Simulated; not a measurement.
# RbAu3: one candidate structure, part 3 of 3

Where does RbAu3 go from the start given, ReO3 type (Pm-3m, No. 221)?

DFT PBE, scalar-relativistic, plane waves, PAW.

### 6 Relaxation repeated from the new cell (candidate A)

File input.yaml:

```yaml
crystal:
  lattice:
    - [6.6099798536, 0.0, 0.0]
    - [0.0, 6.6099798536, 0.0]
    - [0.0, 0.0, 6.6099798536]
  atoms:
    - { symbol: Rb, position: [0.0, 0.0, 0.0] }
    - { symbol: Au, position: [0.5, 0.0, 0.0] }
    - { symbol: Au, position: [0.0, 0.5, 0.0] }
    - { symbol: Au, position: [0.0, 0.0, 0.5] }
basis:
  ecutwfc: 420
kpoints:
  mp_grid: { grid: [8, 8, 8] }
hamiltonian:
  xc: pbe
scf:
  occupations: { method: gaussian, width: 0.1 }
output:
  forces: true
  stress: true
  eigenvalues: true
  write_density: true
  write_potential: true
  elf: true
  volumetric_format: npy
relax:
  adjacent_minimum: "off"
  f_tol: 0.01
  max_steps: 80
  cell: { stress_tol: 0.05 }
```

Command:

```console
$ dft run input.yaml --threads 1 --pin off --max-ram 2560MiB --backend cpu --events-out ev --progress --plain --runs-dir out
```

Standard output, shortened:

```text
Warning: RAYON_NUM_THREADS=1 ignored (pool sized by the plan → 1); use --threads N
[...]
Pseudopotentials: kind: paw
Pseudopotential: Rb, paw, valence charge 9, recommended cutoff 420 eV (normal), Rb.paw
Pseudopotential: Au, paw, valence charge 19, recommended cutoff 420 eV (normal), Au.paw
Functional definition: PBE
[...]
Crystal: 4 atoms, lattice volume = 288.802 Å³
Basis set: ecut = 420 eV, 5695 PW (Γ), exchange–correlation on 90×90×90 points (8 copies of the dense FFT grid, shifted against one another)
[...]
WARN: The output density's exchange-correlation potential varies sharply where the density is thin. Do not read a vacuum level from v_tot or v_xc, or from such a field of the output density. On a cell that repeats whose density bears no net charge and no dipole along the vacuum's axis use [...]
        0.000000       0.000000      -0.001968
  P = ⅓ Tr σ = -0.0020 GPa (-0.020 kbar)
--- Band table (eV; the first three rows and the last of 35) ---
[...]
--- Relaxed structure (1 steps of the walk, 1 accepted, 1 SCFs on fresh bases) ---
  F+E_penalty+E_count = -42709.83171714 eV   max|allowed force component| = 3.737e-29 eV/Å   (the final SCF, on the basis selected at the relaxed cell)
  cell:  # Å, volume = 288.8021 Å³
    - [6.6099798536, 0.0, 0.0]
    - [0.0, 6.6099798536, 0.0]
    - [0.0, 0.0, 6.6099798536]
  atoms:
    - { symbol: Rb, position: [0.0, 0.0, 0.0] }
    - { symbol: Au, position: [0.5, 0.0, 0.0] }
    - { symbol: Au, position: [0.0, 0.5, 0.0] }
    - { symbol: Au, position: [0.0, 0.0, 0.5] }
```

Run time: 30 s. Hardware: 1 thread of Intel Xeon 6975P-C (Granite Rapids), shared host; peak memory 0.7 GiB.

Step by step:

```
step  E - E(step 1) (eV/cell)  largest force component (eV/Å)  pressure (GPa)  volume (Å³)
   1                   0.0000                          0.0000            0.00       288.80
   2                   0.0000                          0.0000            0.00       288.80
```

Step 1 is the start. Step 2 repeats the geometry before it on a plane-wave basis chosen anew for that cell, so its energy need not be comparable with the rows above.

|  | before | after | change |
| --- | --- | --- | --- |
| a (Å) | 6.610 | 6.610 | 0.0 % |
| b (Å) | 6.610 | 6.610 | 0.0 % |
| c (Å) | 6.610 | 6.610 | 0.0 % |
| volume (Å³/atom) | 72.20 | 72.20 | 0.0 % |
| shortest distance (Å) | 3.305 | 3.305 | 0.0 % |
| space group (0.01 Å) | Pm-3m | Pm-3m | same |

Forces and stress were held to the start's 48 operations: a distortion of lower symmetry was not tested.

Density in a lattice plane of the grid's cell (edges 6.61 and 6.61 Å, at 0.000 of the third edge), which holds Rb and Au.

Ten even steps from ' ' (0.00 e/Å³) to '@' (15.04 e/Å³):
```
......            ..--++##++--..            ....
....                ..::--::..                ..
                                                
                                                
                                                
                                                
                                                
--::..                                      ..::
##++--..                                  ..--++
@@##==..                                  ..==##
##++--..                                  ..--++
--::..                                      ..::
                                                
                                                
                                                
                                                
                                                
....                ..::--::..                ..
......            ..--++##++--..            ....
  ....            ..==##@@##==..            ....
```
Columns run along the first of these edges and rows up along the second, over one cell in 24 and 20 even steps from the bottom left corner. Atoms in the plane (fractional): Rb at (0.00, 0.00), Au at (0.50, 0.00), Au at (0.00, 0.50).

ELF in the same plane.

Ten even steps from '0' (0.00) to '9' (0.86):
```
469961024567776542016996
999840023455655432004899
997510023334443332001579
221000012233333221000012
110000001122222110000001
332221000011111000012223
444332100000000000123344
655432210000000001223455
776533210000000001233567
976533210000000001233567
776533210000000001233567
655432210000000001223455
444332100000000000123344
332221000011111000012223
110000001122222110000001
221000012233333221000012
997510023334443332001579
999840023455655432004899
469961024567776542016996
028971124567976542117982
```
Columns run along the first of these edges and rows up along the second, over one cell in 24 and 20 even steps from the bottom left corner. Atoms in the plane (fractional): Rb at (0.00, 0.00), Au at (0.50, 0.00), Au at (0.00, 0.50).

Both are smooth fields of the valence electrons: close to the nuclei they are not physical.

### 7 What came out

What follows sums up all 3 parts.

Formation energies count from the elements, computed with the same settings in runs not shown here.

Rows marked E are candidates relaxed earlier by the same steps.

| candidate | start | space group at the end | atoms | volume (Å³/atom) | energy above the lowest (meV/atom) | gap on the mesh (eV) | formation energy (eV/atom) |
| --- | --- | --- | --- | --- | --- | --- | --- |
| E1 | Cu3Au (L1_2) type (Pm-3m, No. 221) | Pm-3m | 4 | 23.40 | 0.0 | 0.00 | +0.264 |
| A | ReO3 type (Pm-3m, No. 221) | Pm-3m | 4 | 72.20 | 1118.6 | 0.00 | +1.383 |

E1 (Pm-3m) is lowest, 1119 meV/atom under A. Other structures, not tried here, may lie lower. The lowest formation energy here, +0.26 eV/atom, is positive, so the elements lie lower than the structures tried; another structure of the compound can lie lower. Spin-orbit coupling is left out for Au.
